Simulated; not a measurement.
# Nb2C: a trial structure relaxed, part 4 of 4

Aim: relax Nb2C from this start, CaCl2 type (Pnnm, No. 58), and see where it ends.

DFT PBE, scalar-relativistic, plane waves, PAW. Earlier steps stand in the parts before.

## (5) Changed: accuracy high

File input.yaml:

```yaml
crystal:
  lattice:
    - [4.9483485372, 0.0, 0.0]
    - [0.0, 5.5177945525, 0.0]
    - [0.0, 0.0, 3.0869692838]
  atoms:
    - { symbol: Nb, position: [0.2572594502, 0.8452023106, 0.5] }
    - { symbol: Nb, position: [0.7572594502, 0.6547976894, 0.0] }
    - { symbol: Nb, position: [0.7427405498, 0.1547976894, 0.5] }
    - { symbol: Nb, position: [0.2427405498, 0.3452023106, 0.0] }
    - { symbol: C, position: [0.5, 0.5, 0.5] }
    - { symbol: C, position: [0.0, 0.0, 0.0] }
basis:
  ecutwfc: 420
kpoints:
  mp_grid: { grid: [8, 8, 12] }
hamiltonian:
  xc: pbe
scf:
  occupations: { method: gaussian, width: 0.1 }
output:
  forces: true
  eigenvalues: true
  stress: true
accuracy: high
```

Run with:

```sh
$ dft run input.yaml --threads 1 --pin off --max-ram 2560MiB --backend cpu --events-out ev --progress --plain --runs-dir out
```

The program printed, shortened:

```text
Warning: RAYON_NUM_THREADS=1 ignored (pool sized by the plan → 1); use --threads N
[...]
Pseudopotentials: kind: paw
Pseudopotential: Nb, paw, valence charge 13, recommended cutoff 420 eV (normal), Nb.paw
Pseudopotential: C, paw, valence charge 4, recommended cutoff 420 eV (normal), C.paw
Functional definition: PBE
[...]
Crystal: 6 atoms, lattice volume = 84.287 Å³
[...]
  atom   3  Nb    -0.00015860    -0.00006206    -0.00000000
  atom   4  Nb    -0.00015860     0.00006206    -0.00000000
  atom   5  C      0.00000000    -0.00000000     0.00000000
  atom   6  C      0.00000000     0.00000000     0.00000000
[...]
--- Stress (GPa, compression-positive) ---
       -0.011324       0.000000       0.000000
        0.000000      -0.003285      -0.000000
        0.000000      -0.000000       0.005077
  P = ⅓ Tr σ = -0.0032 GPa (-0.032 kbar)
--- Band table (eV; the first three rows and the last of 175) ---
[...]
```

Wall time 29 s (1 thread of Intel Xeon at 2.70GHz, shared host); peak memory 0.64 GiB.

| run | ending | energy change | pressure (GPa) | gap (eV) | force (eV/Å) | cycles | time |
| --- | --- | --- | --- | --- | --- | --- | --- |
| step 4 | converged | 0 | 0.0 | 0.00 | 0.00 | - | 4 min |
| variant | converged | 0.0 meV/atom | 0.0 | 0.00 | 0.00 | 8 | 29 s |

The changed input (accuracy level) leaves the energy the same to the digits printed.

## (6) Results

This closing draws on all 4 parts.

Formation energies count from the elements, computed with the same settings in runs not shown here.

Rows marked E are candidates relaxed earlier by the same steps.

```
candidate                                start  space group at the end  atoms  volume (Å³/atom)  energy above the lowest (meV/atom)  gap on the mesh (eV)  formation energy (eV/atom)
        A            CaCl2 type (Pnnm, No. 58)                    Pnnm      6             14.05                                 0.0                  0.00                      -0.511
       E1  MoSi2 (C11b) type (I4/mmm, No. 139)                  I4/mmm      3             13.62                               732.9                  0.00                      +0.222
```

**Reading.** The lowest is A, in Pnnm; E1 follows 733 meV/atom higher. The ranking holds among these candidates alone. With -0.51 eV/atom the lowest lies under the elements, which doesn't yet make it stable against other compounds of them.
